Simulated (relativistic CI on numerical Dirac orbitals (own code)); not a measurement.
# Cl²⁺: one ion under different settings

How much do the settings matter for Cl²⁺? One ion, several inputs.

The numbers are computed with relativistic CI on numerical Dirac orbitals (own code) version 3 (Dirac-Coulomb-Breit CI, KLI orbitals optimised for each configuration, model QED (radiative potential, 1s self-energy scaled to tabulated hydrogen-like ionisation energies), numerical settings as typed), except any that are marked as measured or tabulated.

**1. Starting point**

```
ion            : Cl²⁺ (Cl III)
nuclear charge : 17
electrons      : 15
isotope        : A = 35
```

**2. Usual settings**

Input settings:

```ini
atom Cl  Z=17  charge=2  electrons=15
nucleus A=35  rms_radius_fm=3.3654
hamiltonian dirac-coulomb  breit=on  qed=on  c_scale=1
orbitals kli  potential=per-configuration
slater_scale 1
correlation none
mixing on
grid step=0.0125 r_max=34.3
scf mixing=0.4 start=green max_iterations=150 tolerance=2e-08 node_fill=0.05
configurations
  [Ne] 3s2 3p3
  [Ne] 3s 3p4
  [Ne] 3s2 3p2 3d
end
```

The run is started by

```console
python run_levels.py task.json out
```

The settings of every run stand in task.json; they run in order.

From the run's result record (rounded, not every field):

```text
{
  "status": "converged",
  "levels [i, E_cm, J2, conf, term, w_term, w_jj]": [
    [0, 0, 3, "3s2 3p3", "4S*", 0.9996, 0.5544],
    [1, 22414.943, 3, "3s2 3p3", "2D*", 0.9966, 0.445],
    [2, 22468.389, 5, "3s2 3p3", "2D*", 1, 1],
    [3, 37423.744, 1, "3s2 3p3", "2P*", 1, 1],
    [4, 37521.302, 3, "3s2 3p3", "2P*", 0.9961, 0.5573],
    [5, 91975.32, 5, "3s 3p4", "4P", 0.8518, 0.5815],
    [6, 92583.019, 3, "3s 3p4", "4P", 0.8513, 0.7527],
    [7, 92928.563, 1, "3s 3p4", "4P", 0.8508, 0.3674],
    [8, 121277.37, 3, "3s 3p4", "2D", 0.6847, 0.4472],
    [9, 121323.04, 5, "3s 3p4", "2D", 0.6844, 0.4696],
    [10, 136821.32, 3, "3s2 3p2 3d", "2P", 0.7447, 0.3002],
    [11, 137548.6, 1, "3s2 3p2 3d", "2P", 0.7435, 0.4604],
    [12, 145390.8, 3, "3s2 3p2 3d", "4F", 0.9982, 0.4126],
    [13, 145620.79, 5, "3s2 3p2 3d", "4F", 0.997, 0.5767],
    "... 16 more rows left out ..."
  ],
  "total_energy [Ha]": -459.49754337,
  "n_levels_all": 41,
  "overlap": 2.49648e-13,
  "scf_iterations": [10, 10, 10],
  "orbital_energies [Ha]": {"1s": -102.335, "2s": -10.6499, "2p1/2": -8.4395, "2p3/2": -8.37704, "3s": -1.86837, "3p1/2": -1.38822, "3p3/2": -1.38246},
  "configurations [conf, odd, states, E_av_Ha, breit_Ha, qed_Ha]": [
    ["3s2 3p3", 1, 20, -459.5744886, 0.108, 0.07129],
    ["3s 3p4", 0, 30, -459.0258855, 0.108, 0.07097],
    ["3s2 3p2 3d", 0, 150, -458.8891149, 0.1077, 0.07132]
  ],
  "scf_steps of the first configuration [iteration, E_Ha, residual, outer_eigenvalue_Ha]": [
    [1, -456.6221993, 1.26, -1.899],
    [2, -458.9974902, 0.537, -1.534],
    [3, -459.5718687, 0.0277, -1.348],
    [4, -459.5733698, 0.0302, -1.401],
    [5, -459.5744709, 0.00104, -1.384],
    [6, -459.5744863, 0.000128, -1.382],
    [7, -459.5744874, 5.52e-05, -1.382],
    [8, -459.5744886, 1.02e-06, -1.382],
    [9, -459.5744886, 2.43e-07, -1.382],
    [10, -459.5744886, 3.16e-09, -1.382]
  ]
}
```

Run time: 0.13 s. Hardware: 1 thread, shared host.

**3. Grid step 0.04, start potential previous, Slater scale 0.6**

Input settings:

```ini
atom Cl  Z=17  charge=2  electrons=15
nucleus A=35  rms_radius_fm=3.3654
hamiltonian dirac-coulomb  breit=on  qed=on  c_scale=1
orbitals kli  potential=per-configuration
slater_scale 0.6
correlation none
mixing on
grid step=0.04 r_max=34.3
scf mixing=0.4 start=previous max_iterations=150 tolerance=2e-08 node_fill=0.05
configurations
  [Ne] 3s2 3p3
  [Ne] 3s 3p4
  [Ne] 3s2 3p2 3d
end
```

Results of the run:

```text
{
  "status": "converged",
  "levels [i, E_cm, J2, conf, term, w_term]": [
    [0, 0, 3, "3s2 3p3", "4S*", 0.9988],
    [1, 13413.878, 3, "3s2 3p3", "2D*", 0.9907],
    [2, 13496.583, 5, "3s2 3p3", "2D*", 1],
    [3, 22473.898, 1, "3s2 3p3", "2P*", 1],
    [4, 22603.844, 3, "3s2 3p3", "2P*", 0.9895],
    [5, 104680.2, 5, "3s 3p4", "4P", 0.8942],
    [6, 105300.01, 3, "3s 3p4", "4P", 0.8939],
    [7, 105644.54, 1, "3s 3p4", "4P", 0.8931],
    "... 22 more rows left out ..."
  ],
  "total_energy [Ha]": -459.45655223,
  "n_levels_all": 41,
  "overlap": 8.75776e-10,
  "scf_iterations": [10, 8, 9],
  "orbital_energies [Ha]": {"1s": -102.335, "2s": -10.6499, "2p1/2": -8.4395, "2p3/2": -8.37704, "3s": -1.86837, "3p1/2": -1.38822, "3p3/2": -1.38246},
  "configurations [conf, odd, states, E_av_Ha, breit_Ha, qed_Ha]": [
    ["3s2 3p3", 1, 20, -459.5743704, 0.108, 0.07129],
    ["3s 3p4", 0, 30, -459.0257675, 0.108, 0.07097],
    ["3s2 3p2 3d", 0, 150, -458.8889971, 0.1077, 0.07132]
  ],
  "scf_steps of the first configuration [iteration, E_Ha, residual, outer_eigenvalue_Ha]": [
    [1, -457.897351, 1.13, -0.8864],
    [2, -459.2799603, 0.406, -1.157],
    [3, -459.5697607, 0.0365, -1.384],
    [4, -459.5737328, 0.0115, -1.392],
    [5, -459.5743641, 0.00107, -1.384],
    [6, -459.5743702, 0.00011, -1.382],
    [7, -459.5743702, 3.83e-05, -1.383],
    [8, -459.5743704, 1.32e-06, -1.382],
    [9, -459.5743704, 2.01e-07, -1.382],
    [10, -459.5743704, 7.83e-09, -1.382]
  ]
}
```

Wall time 0.057 s (1 thread, shared host).

**4. QED terms off**

Input settings:

```ini
atom Cl  Z=17  charge=2  electrons=15
nucleus A=35  rms_radius_fm=3.3654
hamiltonian dirac-coulomb  breit=on  qed=off  c_scale=1
orbitals kli  potential=per-configuration
slater_scale 1
correlation none
mixing on
grid step=0.0125 r_max=34.3
scf mixing=0.4 start=green max_iterations=150 tolerance=2e-08 node_fill=0.05
configurations
  [Ne] 3s2 3p3
  [Ne] 3s 3p4
  [Ne] 3s2 3p2 3d
end
```

Results of the run:

```text
{
  "status": "converged",
  "levels [i, E_cm, J2, conf, term, w_term]": [
    [0, 0, 3, "3s2 3p3", "4S*", 0.9996],
    [1, 22415.128, 3, "3s2 3p3", "2D*", 0.9966],
    [2, 22468.3, 5, "3s2 3p3", "2D*", 1],
    [3, 37423.656, 1, "3s2 3p3", "2P*", 1],
    [4, 37520.852, 3, "3s2 3p3", "2P*", 0.9961],
    [5, 92034.289, 5, "3s 3p4", "4P", 0.8516],
    [6, 92640.291, 3, "3s 3p4", "4P", 0.8511],
    [7, 92984.89, 1, "3s 3p4", "4P", 0.8506],
    "... 22 more rows left out ..."
  ],
  "total_energy [Ha]": -459.56883137,
  "n_levels_all": 41,
  "overlap": 2.49648e-13,
  "scf_iterations": [10, 10, 10],
  "orbital_energies [Ha]": {"1s": -102.335, "2s": -10.6499, "2p1/2": -8.4395, "2p3/2": -8.37704, "3s": -1.86837, "3p1/2": -1.38822, "3p3/2": -1.38246},
  "configurations [conf, odd, states, E_av_Ha, breit_Ha, qed_Ha]": [
    ["3s2 3p3", 1, 20, -459.5744886, 0.108, 0],
    ["3s 3p4", 0, 30, -459.0258855, 0.108, 0],
    ["3s2 3p2 3d", 0, 150, -458.8891149, 0.1077, 0]
  ],
  "scf_steps of the first configuration [iteration, E_Ha, residual, outer_eigenvalue_Ha]": [
    [1, -456.6221993, 1.26, -1.899],
    [2, -458.9974902, 0.537, -1.534],
    [3, -459.5718687, 0.0277, -1.348],
    [4, -459.5733698, 0.0302, -1.401],
    [5, -459.5744709, 0.00104, -1.384],
    [6, -459.5744863, 0.000128, -1.382],
    [7, -459.5744874, 5.52e-05, -1.382],
    [8, -459.5744886, 1.02e-06, -1.382],
    [9, -459.5744886, 2.43e-07, -1.382],
    [10, -459.5744886, 3.16e-09, -1.382]
  ]
}
```

Wall time 0.094 s (1 thread, shared host).

**5. Breit term off, nuclear radius 3.7019**

The settings differ from step 4 so:

```diff
@@ -1,4 +1,4 @@
 atom Cl  Z=17  charge=2  electrons=15
-nucleus A=35  rms_radius_fm=3.3654
-hamiltonian dirac-coulomb  breit=on  qed=off  c_scale=1
+nucleus A=35  rms_radius_fm=3.7019
+hamiltonian dirac-coulomb  breit=off  qed=on  c_scale=1
 orbitals kli  potential=per-configuration
```

Results of the run:

```text
{
  "status": "converged",
  "levels [i, E_cm, J2, conf, term, w_term]": [
    [0, 0, 3, "3s2 3p3", "4S*", 0.9995],
    [1, 22408.793, 3, "3s2 3p3", "2D*", 0.9963],
    [2, 22474.835, 5, "3s2 3p3", "2D*", 1],
    [3, 37419.934, 1, "3s2 3p3", "2P*", 1],
    [4, 37525.104, 3, "3s2 3p3", "2P*", 0.9958],
    [5, 91983.2, 5, "3s 3p4", "4P", 0.852],
    [6, 92610.516, 3, "3s 3p4", "4P", 0.8515],
    [7, 92972.258, 1, "3s 3p4", "4P", 0.8509],
    "... 22 more rows left out ..."
  ],
  "total_energy [Ha]": -459.6054975,
  "n_levels_all": 41,
  "overlap": 2.501e-13,
  "scf_iterations": [10, 10, 10],
  "orbital_energies [Ha]": {"1s": -102.335, "2s": -10.6499, "2p1/2": -8.4395, "2p3/2": -8.37704, "3s": -1.86837, "3p1/2": -1.38822, "3p3/2": -1.38246},
  "configurations [conf, odd, states, E_av_Ha, breit_Ha, qed_Ha]": [
    ["3s2 3p3", 1, 20, -459.5743975, 0, 0.07129],
    ["3s 3p4", 0, 30, -459.0257949, 0, 0.07097],
    ["3s2 3p2 3d", 0, 150, -458.8890238, 0, 0.07132]
  ],
  "scf_steps of the first configuration [iteration, E_Ha, residual, outer_eigenvalue_Ha]": [
    [1, -456.6221092, 1.26, -1.899],
    [2, -458.9973993, 0.537, -1.534],
    [3, -459.5717777, 0.0277, -1.348],
    [4, -459.5732787, 0.0302, -1.401],
    [5, -459.5743798, 0.00104, -1.384],
    [6, -459.5743952, 0.000128, -1.382],
    [7, -459.5743963, 5.52e-05, -1.382],
    [8, -459.5743976, 1.02e-06, -1.382],
    [9, -459.5743975, 2.43e-07, -1.382],
    [10, -459.5743975, 3.16e-09, -1.382]
  ]
}
```

Run time: 0.12 s. Hardware: 1 thread, shared host.

The changed nuclear radius is not that of the isotope named.

**6. Nuclear radius 33.654**

Input settings:

```ini
atom Cl  Z=17  charge=2  electrons=15
nucleus A=35  rms_radius_fm=33.6540
hamiltonian dirac-coulomb  breit=on  qed=on  c_scale=1
orbitals kli  potential=per-configuration
slater_scale 1
correlation none
mixing on
grid step=0.0125 r_max=34.3
scf mixing=0.4 start=green max_iterations=77 tolerance=2e-08 node_fill=0.05
configurations
  [Ne] 3s2 3p3
  [Ne] 3s 3p4
  [Ne] 3s2 3p2 3d
end
```

Results of the run:

```text
{
  "status": "converged",
  "levels [i, E_cm, J2, conf, term, w_term]": [
    [0, 0, 3, "3s2 3p3", "4S*", 0.9996],
    [1, 22415.339, 3, "3s2 3p3", "2D*", 0.9966],
    [2, 22468.781, 5, "3s2 3p3", "2D*", 1],
    [3, 37424.401, 1, "3s2 3p3", "2P*", 1],
    [4, 37521.955, 3, "3s2 3p3", "2P*", 0.9961],
    [5, 91939.374, 5, "3s 3p4", "4P", 0.8519],
    [6, 92547.097, 3, "3s 3p4", "4P", 0.8515],
    [7, 92892.657, 1, "3s 3p4", "4P", 0.8509],
    "... 22 more rows left out ..."
  ],
  "total_energy [Ha]": -459.44926033,
  "n_levels_all": 41,
  "overlap": 2.49753e-13,
  "scf_iterations": [10, 10, 10],
  "orbital_energies [Ha]": {"1s": -102.315, "2s": -10.6484, "2p1/2": -8.43979, "2p3/2": -8.37733, "3s": -1.86822, "3p1/2": -1.38826, "3p3/2": -1.3825},
  "configurations [conf, odd, states, E_av_Ha, breit_Ha, qed_Ha]": [
    ["3s2 3p3", 1, 20, -459.5257778, 0.108, 0.0709],
    ["3s 3p4", 0, 30, -458.9773722, 0.108, 0.07059],
    ["3s2 3p2 3d", 0, 150, -458.8403813, 0.1076, 0.07093]
  ],
  "scf_steps of the first configuration [iteration, E_Ha, residual, outer_eigenvalue_Ha]": [
    [1, -456.5741005, 1.26, -1.899],
    [2, -458.9489009, 0.537, -1.534],
    [3, -459.5231582, 0.0277, -1.348],
    [4, -459.5246594, 0.0302, -1.401],
    [5, -459.5257601, 0.00104, -1.384],
    [6, -459.5257755, 0.000128, -1.382],
    [7, -459.5257767, 5.52e-05, -1.382],
    [8, -459.5257778, 1.02e-06, -1.383],
    [9, -459.5257778, 2.43e-07, -1.383],
    [10, -459.5257778, 3.16e-09, -1.383]
  ]
}
```

It took 0.13 s on 1 thread, shared host.

This setting is unsound; the numbers are not properties of the ion.

**7. The runs side by side**

| setting | total energy less usual (Ha) | largest shift of a level among the lowest eight of both runs, same label and place (cm⁻¹) | SCF iterations | time | lowest level | kind of change |
| --- | --- | --- | --- | --- | --- | --- |
| usual | 0 | 0 | 30 | 0.13 s | 3p3 4S°3/2 | - |
| grid step 0.04, start potential previous, Slater scale 0.6 | 0.041 | 14900 | 27 | 0.057 s | 3p3 4S°3/2 | model term |
| QED terms off | -0.0713 | 59.0 | 30 | 0.094 s | 3p3 4S°3/2 | model term |
| Breit term off, nuclear radius 3.7019 | -0.108 | 43.7 | 30 | 0.12 s | 3p3 4S°3/2 | unphysical constant |
| nuclear radius 33.654 | 0.0483 | 35.9 | 30 | 0.13 s | 3p3 4S°3/2 | unsound |

**8. What came out**

| quantity | value |
| --- | --- |
| lowest level, usual settings | 3p3 4S°3/2 |
| total energy | -459.4975 Ha |
| first excitation | 22415 cm⁻¹ |

In words: Among the runs whose levels can be followed, they move most under «grid step 0.04, start potential previous, Slater scale 0.6» (model term), by up to 14900 cm⁻¹. Only the listed configurations are in the model. Near neutrality, missing correlation can shift configurations against each other by thousands of cm⁻¹.
